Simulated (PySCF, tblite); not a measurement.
# C₂H₈OSi: bond homolysis, part 2 of 3

tblite 0.8.0 and PySCF 2.14.0. Atoms count from 0.

## Step 12: Relaxing the molecule at PBE0-D3(BJ)/def2-SVP

This step treats C2H7OSi radical, labelled `C[Si](C)O` (the label fixes atoms and charge, not where charge and spin sit).

The job: settings as JSON, then the geometry in Å.

```
{"job": {"xc": "PBE0", "basis": "def2-SVP", "d3": "d3bj", "grid": 1, "kind": "geom"}, "charge": 0, "multiplicity": 2}
C     -1.459816     0.738010     0.121540
Si    -0.064303    -0.386767    -0.530813
C      1.624807     0.229274     0.104671
O     -0.317438    -1.943738    -0.106248
H     -1.328014     1.763711    -0.206227
H     -1.473193     0.739994     1.211825
H     -2.435263     0.402886    -0.217493
H      2.434715    -0.408974    -0.234460
H      1.644756     0.237803     1.194664
H      1.832780     1.238194    -0.234707
H     -0.370808    -2.234107     0.806442
```

Standard output:

```text
step   0  E = -444.64276873  max force = 0.027985
step   1  E = -444.64498639  max force = 0.003016
step   2  E = -444.64503654  max force = 0.000697
step   3  E = -444.64505990  max force = 0.001047
step   4  E = -444.64517506  max force = 0.013239
step   5  E = -444.64557799  max force = 0.004955
step   6  E = -444.64698501  max force = 0.006489
step   7  E = -444.64808171  max force = 0.002944
step   8  E = -444.64846479  max force = 0.003306
step   9  E = -444.64910587  max force = 0.005686
step  10  E = -444.64935203  max force = 0.004668
step  11  E = -444.64952537  max force = 0.000890
step  12  E = -444.64954060  max force = 0.000582
step  13  E = -444.64954421  max force = 0.000313
optimisation converged
```

It took 62 s on 1 thread of Arm Neoverse V1, shared host.

Relaxation path:

| step | energy from step 0 (eV) | largest force component (eV/Å) |
| --- | --- | --- |
| 0 | 0.0000 | 1.4390 |
| 1 | -0.0603 | 0.1551 |
| 2 | -0.0617 | 0.0358 |
| 3 | -0.0623 | 0.0538 |
| 4 | -0.0655 | 0.6808 |
| 5 | -0.0764 | 0.2548 |
| 6 | -0.1147 | 0.3337 |
| 7 | -0.1446 | 0.1514 |
| 8 | -0.1550 | 0.1700 |
| 9 | -0.1724 | 0.2924 |
| 10 | -0.1791 | 0.2400 |
| 11 | -0.1839 | 0.0458 |
| 12 | -0.1843 | 0.0299 |
| 13 | -0.1844 | 0.0161 |

Distances of close pairs at the start and the end, largest changes first:

| bond | before (Å) | after (Å) | change (Å) |
| --- | --- | --- | --- |
| Si1–O3 | 1.634 | 1.681 | +0.047 |
| Si1–C2 | 1.907 | 1.875 | -0.032 |
| C0–Si1 | 1.907 | 1.887 | -0.020 |
| C0–H4 | 1.085 | 1.101 | +0.017 |
| C2–H9 | 1.085 | 1.101 | +0.016 |
| C0–H6 | 1.086 | 1.101 | +0.015 |
| C2–H7 | 1.086 | 1.100 | +0.014 |
| C0–H5 | 1.090 | 1.104 | +0.014 |

The final coordinates are the input of the step that follows.

| at the end point | value |
| --- | --- |
| point group (found at 0.08 Å tolerance) | C1 |
| rotational constants (GHz, main isotopes) | 6.223, 5.613, 3.337 |
| dipole moment (D) | 1.13 |
| ⟨S²⟩ | 0.751 |

## Step 13: Single point (C₂H₇OSi radical, C[Si](C)O): M06-2X/def2-TZVP

Geometry: PBE0-D3(BJ)/def2-SVP.

The job: settings as JSON, then the geometry in Å.

```
{"job": {"kind": "sp", "xc": "M06-2X", "basis": "def2-TZVP", "grid": 3}, "charge": 0, "multiplicity": 2}
C     -1.419538     0.694523     0.246679
Si    -0.070780    -0.497400    -0.321108
C      1.621682     0.286487    -0.125868
O     -0.037778    -1.878686     0.636306
H     -1.383551     1.620476    -0.348670
H     -1.268448     0.958384     1.307885
H     -2.427630     0.265429     0.139510
H      2.418522    -0.407048    -0.432447
H      1.789319     0.556308     0.930954
H      1.701507     1.199904    -0.734659
H     -0.832029    -2.420345     0.615290
```

Standard output:

```text
coarse grid: 39256 points
cycle   1  E = -445.0476043347  dE =  2.240e-01  |g| = 4.722e-01  |ddm| = 1.794e+00
cycle   2  E = -445.0146747551  dE =  3.293e-02  |g| = 5.881e-01  |ddm| = 6.769e-01
cycle   3  E = -445.1377382887  dE = -1.231e-01  |g| = 5.557e-02  |ddm| = 4.088e-01
cycle   4  E = -445.1390665598  dE = -1.328e-03  |g| = 2.482e-02  |ddm| = 6.947e-02
cycle   5  E = -445.1394472331  dE = -3.807e-04  |g| = 4.465e-03  |ddm| = 3.946e-02
cycle   6  E = -445.1394768355  dE = -2.960e-05  |g| = 1.538e-03  |ddm| = 1.927e-02
cycle   7  E = -445.1394807586  dE = -3.923e-06  |g| = 4.344e-04  |ddm| = 9.454e-03
final grid: 130160 points
cycle   8  E = -445.1396663938  dE = -7.794e-06  |g| = 1.080e-03  |ddm| = 1.099e-02
cycle   9  E = -445.1396667199  dE = -3.261e-07  |g| = 8.190e-04  |ddm| = 1.877e-03
cycle  10  E = -445.1396670465  dE = -3.266e-07  |g| = 1.555e-04  |ddm| = 6.545e-04
cycle  11  E = -445.1396670689  dE = -2.237e-08  |g| = 6.692e-05  |ddm| = 3.102e-04
cycle  12  E = -445.1396670733  dE = -4.408e-09  |g| = 4.093e-05  |ddm| = 1.696e-04
converged SCF energy = -445.1396670733
```

Wall time 29 s (1 thread of Arm Neoverse V1, shared host); peak memory 0.82 GiB.

## Step 14: Geometry optimisation with GFN2-xTB

This step treats C₂H₇OSi radical, labelled `[CH2][Si@@H](C)O` (the label fixes atoms and charge, not where charge and spin sit).

The job: settings as JSON, then the geometry in Å.

```
{"job": {"kind": "relax", "xc": "GFN2-xTB", "basis": "xTB"}, "charge": 0, "multiplicity": 2}
C     -1.420500     0.719800     0.126100
Si    -0.075600    -0.366500    -0.543500
C      1.613400     0.219500     0.112800
O     -0.326600    -1.963700    -0.132500
H     -1.453700     0.739400     1.244700
H     -2.432900     0.376800    -0.224500
H     -0.074100    -0.364900    -2.022700
H      2.421000    -0.418000    -0.234300
H      1.634000     0.242200     1.209900
H      1.794000     1.245700    -0.242900
H     -0.364600    -2.187900     0.819200
```

Standard output:

```text
step      E/eV     max force
  0    -369.47196    2.300
  1    -369.58593    1.352
  2    -369.64259    1.085
  3    -369.69344    0.654
  4    -369.73134    0.558
  5    -369.74550    0.524
  6    -369.77053    0.487
  7    -369.78018    0.312
  8    -369.78814    0.225
  9    -369.79520    0.244
 10    -369.80355    0.245
 11    -369.80941    0.246
 12    -369.81406    0.200
 13    -369.81886    0.204
 14    -369.82486    0.216
 15    -369.83062    0.244
 16    -369.83410    0.164
 17    -369.83598    0.102
 18    -369.83796    0.114
 19    -369.84025    0.138
 20    -369.84210    0.159
 21    -369.84327    0.131
 22    -369.84436    0.106
 23    -369.84610    0.158
 24    -369.84783    0.172
 25    -369.84941    0.110
 26    -369.85021    0.066
 27    -369.85077    0.073
 28    -369.85164    0.120
 29    -369.85278    0.133
 30    -369.85377    0.078
 31    -369.85433    0.063
 32    -369.85466    0.051
 33    -369.85502    0.079
 34    -369.85545    0.074
 35    -369.85587    0.067
 36    -369.85629    0.084
 37    -369.85686    0.092
 38    -369.85770    0.139
 39    -369.85859    0.132
 40    -369.85927    0.063
 41    -369.85953    0.043
 42    -369.85968    0.037
 43    -369.85992    0.060
 44    -369.86032    0.070
 45    -369.86075    0.062
 46    -369.86118    0.072
 47    -369.86163    0.070
 48    -369.86226    0.100
 49    -369.86317    0.116
 50    -369.86417    0.128
 51    -369.86492    0.114
 52    -369.86561    0.095
 53    -369.86649    0.132
 54    -369.86738    0.125
 55    -369.86874    0.115
 56    -369.87093    0.234
 57    -369.87410    0.310
 58    -369.87713    0.227
 59    -369.87118    0.791
 60    -369.88361    0.132
 61    -369.88674    0.123
 62    -369.86974    0.917
 63    -369.89052    0.148
 64    -369.89264    0.177
 65    -369.87550    1.011
 66    -369.89769    0.173
 67    -369.90033    0.147
 68    -369.90285    0.478
 69    -369.90773    0.188
 70    -369.90966    0.134
 71    -369.91375    0.099
 72    -369.91515    0.097
 73    -369.91767    0.111
 74    -369.91939    0.163
 75    -369.92065    0.119
 76    -369.92197    0.143
 77    -369.92404    0.154
 78    -369.92629    0.112
 79    -369.92824    0.224
 80    -369.93000    0.080
 81    -369.93070    0.070
 82    -369.93127    0.062
 83    -369.93181    0.067
 84    -369.93274    0.120
 85    -369.93380    0.125
 86    -369.93510    0.076
 87    -369.93534    0.118
 88    -369.93662    0.088
 89    -369.93701    0.085
 90    -369.93750    0.067
 91    -369.93769    0.077
 92    -369.93800    0.064
 93    -369.93808    0.047
 94    -369.93816    0.040
 95    -369.93841    0.035
 96    -369.93855    0.028
 97    -369.93863    0.015
 98    -369.93864    0.012
 99    -369.93866    0.012
100    -369.93867    0.015
101    -369.93871    0.023
102    -369.93876    0.025
103    -369.93883    0.025
104    -369.93888    0.024
105    -369.93891    0.019
106    -369.93892    0.014
107    -369.93893    0.010
108    -369.93896    0.011
109    -369.93900    0.020
110    -369.93906    0.024
111    -369.93911    0.020
112    -369.93914    0.013
113    -369.93914    0.006
```

Relaxation path: (not every step is listed)

| step | energy from step 0 (eV) | largest force (eV/Å) |
| --- | --- | --- |
| 0 | 0.0000 | 2.3002 |
| 1 | -0.1140 | 1.3517 |
| 2 | -0.1706 | 1.0855 |
| 3 | -0.2215 | 0.6543 |
| 4 | -0.2594 | 0.5576 |
| 5 | -0.2735 | 0.5242 |
| 6 | -0.2986 | 0.4875 |
| 7 | -0.3082 | 0.3122 |
| 8 | -0.3162 | 0.2253 |
| 18 | -0.3660 | 0.1145 |
| 28 | -0.3797 | 0.1201 |
| 38 | -0.3857 | 0.1387 |
| 48 | -0.3903 | 0.0997 |
| 58 | -0.4052 | 0.2273 |
| 68 | -0.4309 | 0.4785 |
| 78 | -0.4543 | 0.1121 |
| 88 | -0.4647 | 0.0877 |
| 98 | -0.4667 | 0.0118 |
| 108 | -0.4670 | 0.0114 |
| 109 | -0.4670 | 0.0200 |
| 110 | -0.4671 | 0.0244 |
| 111 | -0.4672 | 0.0201 |
| 112 | -0.4672 | 0.0125 |
| 113 | -0.4672 | 0.0064 |

Distances of close pairs at the start and the end, largest changes first:

| bond | before (Å) | after (Å) | change (Å) |
| --- | --- | --- | --- |
| C0–H5 | 1.125 | 1.076 | -0.049 |
| C0–H4 | 1.119 | 1.075 | -0.044 |
| Si1–O3 | 1.668 | 1.633 | -0.035 |
| O3–H10 | 0.978 | 0.953 | -0.025 |
| C2–H9 | 1.101 | 1.085 | -0.016 |
| Si1–H6 | 1.479 | 1.464 | -0.015 |
| C2–H8 | 1.098 | 1.087 | -0.011 |
| C0–Si1 | 1.854 | 1.849 | -0.005 |

The final coordinates are the input of the step that follows.

## Step 15: Infrared spectrum with GFN2-xTB

The job: settings as JSON, then the geometry in Å.

```
{"job": {"kind": "ir", "xc": "GFN2-xTB", "basis": "xTB"}, "charge": 0, "multiplicity": 2}
C     -1.461106     0.547201     0.241463
Si    -0.079642    -0.406602    -0.532746
C      1.570306     0.196045     0.214427
O     -0.275485    -2.017205    -0.345770
H     -1.467156     1.621104     0.289229
H     -2.349372     0.080508     0.630930
H     -0.038736    -0.325395    -1.993672
H      2.403310    -0.385677    -0.169314
H      1.582785     0.116511     1.298393
H      1.749558     1.235710    -0.037571
H     -0.319951    -2.419812     0.516861
```

Standard output:

```text
mode    cm-1     km/mol
  1     114.9      0.13
  2     165.5      4.39
  3     187.3      1.07
  4     202.5     22.49
  5     249.2     76.06
  6     253.4     37.25
  7     519.1     59.36
  8     622.9     89.38
  9     640.6      6.20
 10     686.4     45.87
 11     723.8     23.09
 12     796.4     10.91
 13     803.1    297.53
 14     814.5     25.10
 15     847.1    142.17
 16     912.7    283.04
 17    1368.4      5.56
 18    1398.1      2.00
 19    1493.7      0.25
 20    1498.7      0.37
 21    2231.8    224.44
 22    3029.2     33.47
 23    3041.0     30.67
 24    3059.1     28.14
 25    3097.3     11.62
 26    3142.2     33.45
 27    3677.9      8.34
ZPE 212.798  H(298)-E 234.591  G(298)-E 132.368 kJ/mol  S 342.86 J/(mol K)
```

Which atoms move in the most intense modes:

| cm⁻¹ | km/mol | atoms |
| --- | --- | --- |
| 249 | 76.1 | O3 35 %, H10 31 %, Si1 14 % |
| 519 | 59.4 | H4 42 %, H5 28 %, C0 21 % |
| 623 | 89.4 | H6 82 % |
| 686 | 45.9 | C2 38 %, Si1 14 %, H5 12 % |
| 803 | 297.5 | H10 57 %, O3 11 % |
| 847 | 142.2 | Si1 20 %, H7 16 %, H10 16 %, H8 15 % |
| 913 | 283.0 | Si1 44 %, O3 30 % |
| 2232 | 224.4 | H6 97 % |

## Step 16: Optimising the geometry at PBE0-D3(BJ)/def2-SVP

This step treats C₂H₇OSi radical, labelled `[CH2][Si@@H](C)O` (the label fixes atoms and charge, not where charge and spin sit).

The job, as its differences from that of step 15:

```diff
@@ -1,2 +1,2 @@
-{"job": {"kind": "ir", "xc": "GFN2-xTB", "basis": "xTB"}, "charge": 0, "multiplicity": 2}
+{"job": {"xc": "PBE0", "basis": "def2-SVP", "d3": "d3bj", "grid": 1, "kind": "geom"}, "charge": 0, "multiplicity": 2}
 C     -1.461106     0.547201     0.241463
```

Standard output:

```text
step   0  E = -444.62596025  max force = 0.022010
step   1  E = -444.62926792  max force = 0.003476
step   2  E = -444.62959066  max force = 0.002056
step   3  E = -444.62967224  max force = 0.000743
step   4  E = -444.62979541  max force = 0.002047
step   5  E = -444.62992026  max force = 0.002770
step   6  E = -444.62996668  max force = 0.001043
step   7  E = -444.62997868  max force = 0.000232
optimisation converged
```

Run time: 37 s. Hardware: 1 thread of Arm Neoverse V1, shared host.

Relaxation path:

| step | energy from step 0 (eV) | largest force component (eV/Å) |
| --- | --- | --- |
| 0 | 0.0000 | 1.1318 |
| 1 | -0.0900 | 0.1787 |
| 2 | -0.0988 | 0.1057 |
| 3 | -0.1010 | 0.0382 |
| 4 | -0.1044 | 0.1053 |
| 5 | -0.1078 | 0.1424 |
| 6 | -0.1090 | 0.0536 |
| 7 | -0.1093 | 0.0119 |

Close pairs (by a distance rule), those that changed most:

| bond | before (Å) | after (Å) | change (Å) |
| --- | --- | --- | --- |
| Si1–O3 | 1.633 | 1.675 | +0.041 |
| Si1–C2 | 1.909 | 1.874 | -0.035 |
| Si1–H6 | 1.464 | 1.493 | +0.030 |
| C0–H4 | 1.075 | 1.097 | +0.022 |
| C0–H5 | 1.076 | 1.097 | +0.021 |
| C2–H9 | 1.085 | 1.102 | +0.018 |
| C2–H8 | 1.087 | 1.102 | +0.015 |
| C2–H7 | 1.086 | 1.101 | +0.015 |

The final coordinates are the input of the step that follows.

| at the end point | value |
| --- | --- |
| point group (found at 0.08 Å tolerance) | C1 |
| rotational constants (GHz, main isotopes) | 6.127, 5.687, 3.429 |
| dipole moment (D) | 1.97 |
| ⟨S²⟩ | 0.754 |

## Step 17: Single point (C₂H₇OSi radical, [CH2][Si@@H](C)O): M06-2X/def2-TZVP

Geometry: PBE0-D3(BJ)/def2-SVP.

The job: settings as JSON, then the geometry in Å.

```
{"job": {"kind": "sp", "xc": "M06-2X", "basis": "def2-TZVP", "grid": 3}, "charge": 0, "multiplicity": 2}
C     -1.459726     0.439484     0.360108
Si    -0.083593    -0.477353    -0.478648
C      1.556865     0.295402    -0.006022
O     -0.151703    -2.110029    -0.112100
H     -1.334907     1.425487     0.823572
H     -2.485601     0.052811     0.393759
H     -0.251496    -0.440932    -1.962131
H      2.389575    -0.211824    -0.517132
H      1.735945     0.238118     1.079606
H      1.578247     1.359081    -0.294022
H     -0.182309    -2.328868     0.823540
```

Standard output:

```text
coarse grid: 39256 points
cycle   1  E = -445.0378160222  dE =  1.537e-01  |g| = 4.564e-01  |ddm| = 1.590e+00
cycle   2  E = -445.0137580434  dE =  2.406e-02  |g| = 5.553e-01  |ddm| = 6.316e-01
cycle   3  E = -445.1202791260  dE = -1.065e-01  |g| = 4.716e-02  |ddm| = 3.819e-01
cycle   4  E = -445.1212108410  dE = -9.317e-04  |g| = 2.158e-02  |ddm| = 4.082e-02
cycle   5  E = -445.1214762092  dE = -2.654e-04  |g| = 4.918e-03  |ddm| = 1.869e-02
cycle   6  E = -445.1214994515  dE = -2.324e-05  |g| = 1.746e-03  |ddm| = 6.017e-03
cycle   7  E = -445.1215033383  dE = -3.887e-06  |g| = 8.060e-04  |ddm| = 3.028e-03
final grid: 130160 points
cycle   8  E = -445.1219242556  dE = -8.365e-06  |g| = 1.691e-03  |ddm| = 7.555e-03
cycle   9  E = -445.1219246806  dE = -4.250e-07  |g| = 1.483e-03  |ddm| = 2.155e-03
cycle  10  E = -445.1219256863  dE = -1.006e-06  |g| = 2.126e-04  |ddm| = 9.764e-04
cycle  11  E = -445.1219257161  dE = -2.980e-08  |g| = 1.258e-04  |ddm| = 2.296e-04
cycle  12  E = -445.1219257265  dE = -1.040e-08  |g| = 5.173e-05  |ddm| = 1.331e-04
cycle  13  E = -445.1219257285  dE = -1.959e-09  |g| = 1.208e-05  |ddm| = 5.364e-05
converged SCF energy = -445.1219257285
```

Run time: 33 s. Hardware: 1 thread of Arm Neoverse V1, shared host; peak memory 0.82 GiB.

## Step 18: Optimising the geometry with GFN2-xTB

This step treats CH5OSi radical, labelled `C[SiH]O` (the label fixes atoms and charge, not where charge and spin sit).

The job: settings as JSON, then the geometry in Å.

```
{"job": {"kind": "relax", "xc": "GFN2-xTB", "basis": "xTB"}, "charge": 0, "multiplicity": 2}
Si    -0.048600    -0.381300    -0.525800
C      1.585200     0.235700     0.086600
O     -0.306600    -1.985900    -0.108700
H     -0.077000    -0.356100    -2.032300
H      2.406400    -0.430800    -0.228000
H      1.614000     0.247300     1.202400
H      1.803800     1.254200    -0.259200
H     -0.346200    -2.175000     0.831100
```

Standard output:

```text
step      E/eV     max force
  0    -284.47090    1.707
  1    -284.54112    0.500
  2    -284.55160    0.249
  3    -284.55579    0.234
  4    -284.55974    0.276
  5    -284.56389    0.251
  6    -284.56812    0.305
  7    -284.57198    0.247
  8    -284.57486    0.165
  9    -284.57686    0.140
 10    -284.57821    0.115
 11    -284.57919    0.098
 12    -284.57982    0.061
 13    -284.58010    0.042
 14    -284.58024    0.033
 15    -284.58038    0.042
 16    -284.58053    0.043
 17    -284.58065    0.029
 18    -284.58070    0.018
 19    -284.58074    0.019
 20    -284.58079    0.023
 21    -284.58086    0.027
 22    -284.58093    0.023
 23    -284.58097    0.024
 24    -284.58100    0.022
 25    -284.58105    0.024
 26    -284.58113    0.036
 27    -284.58123    0.041
 28    -284.58132    0.031
 29    -284.58137    0.025
 30    -284.58142    0.027
 31    -284.58146    0.025
 32    -284.58152    0.026
 33    -284.58156    0.022
 34    -284.58161    0.025
 35    -284.58166    0.029
 36    -284.58176    0.032
 37    -284.58185    0.025
 38    -284.58190    0.013
 39    -284.58191    0.009
```

The steps of the relaxation: (not every step is listed)

| step | energy from step 0 (eV) | largest force (eV/Å) |
| --- | --- | --- |
| 0 | 0.0000 | 1.7073 |
| 1 | -0.0702 | 0.4998 |
| 2 | -0.0807 | 0.2492 |
| 3 | -0.0849 | 0.2341 |
| 4 | -0.0888 | 0.2761 |
| 5 | -0.0930 | 0.2508 |
| 6 | -0.0972 | 0.3050 |
| 7 | -0.1011 | 0.2471 |
| 8 | -0.1040 | 0.1652 |
| 10 | -0.1073 | 0.1148 |
| 12 | -0.1089 | 0.0605 |
| 14 | -0.1093 | 0.0334 |
| 16 | -0.1096 | 0.0431 |
| 18 | -0.1098 | 0.0184 |
| 20 | -0.1099 | 0.0230 |
| 22 | -0.1100 | 0.0226 |
| 24 | -0.1101 | 0.0220 |
| 26 | -0.1102 | 0.0362 |
| 28 | -0.1104 | 0.0314 |
| 30 | -0.1105 | 0.0266 |
| 32 | -0.1106 | 0.0255 |
| 34 | -0.1107 | 0.0246 |
| 35 | -0.1108 | 0.0292 |
| 36 | -0.1109 | 0.0324 |
| 37 | -0.1110 | 0.0250 |
| 38 | -0.1110 | 0.0129 |
| 39 | -0.1110 | 0.0093 |

Close pairs (by a distance rule), those that changed most:

| bond | before (Å) | after (Å) | change (Å) |
| --- | --- | --- | --- |
| Si0–H3 | 1.507 | 1.456 | -0.051 |
| Si0–C1 | 1.851 | 1.901 | +0.051 |
| Si0–O2 | 1.678 | 1.642 | -0.036 |
| C1–H5 | 1.116 | 1.087 | -0.029 |
| C1–H4 | 1.103 | 1.090 | -0.014 |
| C1–H6 | 1.098 | 1.085 | -0.013 |
| O2–H7 | 0.959 | 0.952 | -0.007 |

The end geometry stands in the next job.

## Step 19: Harmonic vibrations with GFN2-xTB

The job: settings as JSON, then the geometry in Å.

```
{"job": {"kind": "ir", "xc": "GFN2-xTB", "basis": "xTB"}, "charge": 0, "multiplicity": 2}
Si    -0.071659    -0.343897    -0.559187
C      1.602659     0.243216     0.124164
O     -0.382980    -1.896642    -0.124190
H     -0.139362    -0.455066    -2.009035
H      2.394262    -0.440052    -0.183180
H      1.614656     0.293610     1.210228
H      1.853117     1.229382    -0.252021
H     -0.239786    -2.222339     0.759293
```

Standard output:

```text
mode    cm-1     km/mol
  1     127.7      0.29
  2     167.9     96.54
  3     225.5     40.67
  4     511.5     44.12
  5     608.2      5.37
  6     708.3     52.07
  7     782.4    267.20
  8     816.1     65.92
  9     832.1     86.98
 10     876.0    219.01
 11    1369.7      2.67
 12    1489.6      0.26
 13    1498.3      0.94
 14    2302.3    325.74
 15    2981.1     40.50
 16    3026.0     30.87
 17    3058.5     26.66
 18    3686.1     11.80
ZPE 149.936  H(298)-E 166.687  G(298)-E 76.167 kJ/mol  S 303.61 J/(mol K)
```

The strongest bands and the atoms that carry them (share of the mass-weighted mode):

| cm⁻¹ | km/mol | atoms |
| --- | --- | --- |
| 168 | 96.5 | H7 81 % |
| 512 | 44.1 | H3 80 % |
| 708 | 52.1 | C1 41 %, Si0 20 %, O2 16 %, H7 11 % |
| 782 | 267.2 | H7 57 %, H3 13 % |
| 816 | 65.9 | H6 28 %, H4 18 %, C1 16 %, O2 15 % |
| 832 | 87.0 | H5 35 %, H4 33 %, C1 16 % |
| 876 | 219.0 | Si0 37 %, O2 35 %, H6 12 % |
| 2302 | 325.7 | H3 97 % |

## Step 20: Geometry optimisation at PBE0-D3(BJ)/def2-SVP

This step treats CH₅OSi radical, labelled `C[SiH]O` (the label fixes atoms and charge, not where charge and spin sit).

The job, as its differences from that of step 19:

```diff
@@ -1,2 +1,2 @@
-{"job": {"kind": "ir", "xc": "GFN2-xTB", "basis": "xTB"}, "charge": 0, "multiplicity": 2}
+{"job": {"xc": "PBE0", "basis": "def2-SVP", "d3": "d3bj", "grid": 1, "kind": "geom"}, "charge": 0, "multiplicity": 2}
 Si    -0.071659    -0.343897    -0.559187
```

Standard output:

```text
step   0  E = -405.39039069  max force = 0.018120
step   1  E = -405.39326540  max force = 0.004390
step   2  E = -405.39358394  max force = 0.002083
step   3  E = -405.39362960  max force = 0.000620
step   4  E = -405.39364103  max force = 0.000485
step   5  E = -405.39364079  max force = 0.000249
optimisation converged
```

Run time: 13 s. Hardware: 1 thread of Arm Neoverse V1, shared host.

The steps of the relaxation:

| step | energy from step 0 (eV) | largest force component (eV/Å) |
| --- | --- | --- |
| 0 | 0.0000 | 0.9318 |
| 1 | -0.0782 | 0.2257 |
| 2 | -0.0869 | 0.1071 |
| 3 | -0.0881 | 0.0319 |
| 4 | -0.0884 | 0.0249 |
| 5 | -0.0884 | 0.0128 |

Close pairs (by a distance rule), those that changed most:

| bond | before (Å) | after (Å) | change (Å) |
| --- | --- | --- | --- |
| Si0–H3 | 1.456 | 1.497 | +0.041 |
| Si0–O2 | 1.642 | 1.676 | +0.034 |
| Si0–C1 | 1.901 | 1.883 | -0.018 |
| C1–H6 | 1.085 | 1.101 | +0.017 |
| C1–H5 | 1.087 | 1.101 | +0.013 |
| C1–H4 | 1.090 | 1.103 | +0.013 |
| O2–H7 | 0.952 | 0.962 | +0.009 |

The end geometry stands in the next job.

| at the end point | value |
| --- | --- |
| point group (found at 0.08 Å tolerance) | C1 |
| rotational constants (GHz, main isotopes) | 22.279, 6.495, 5.396 |
| dipole moment (D) | 1.82 |
| ⟨S²⟩ | 0.751 |

[end of part 2 of 3]
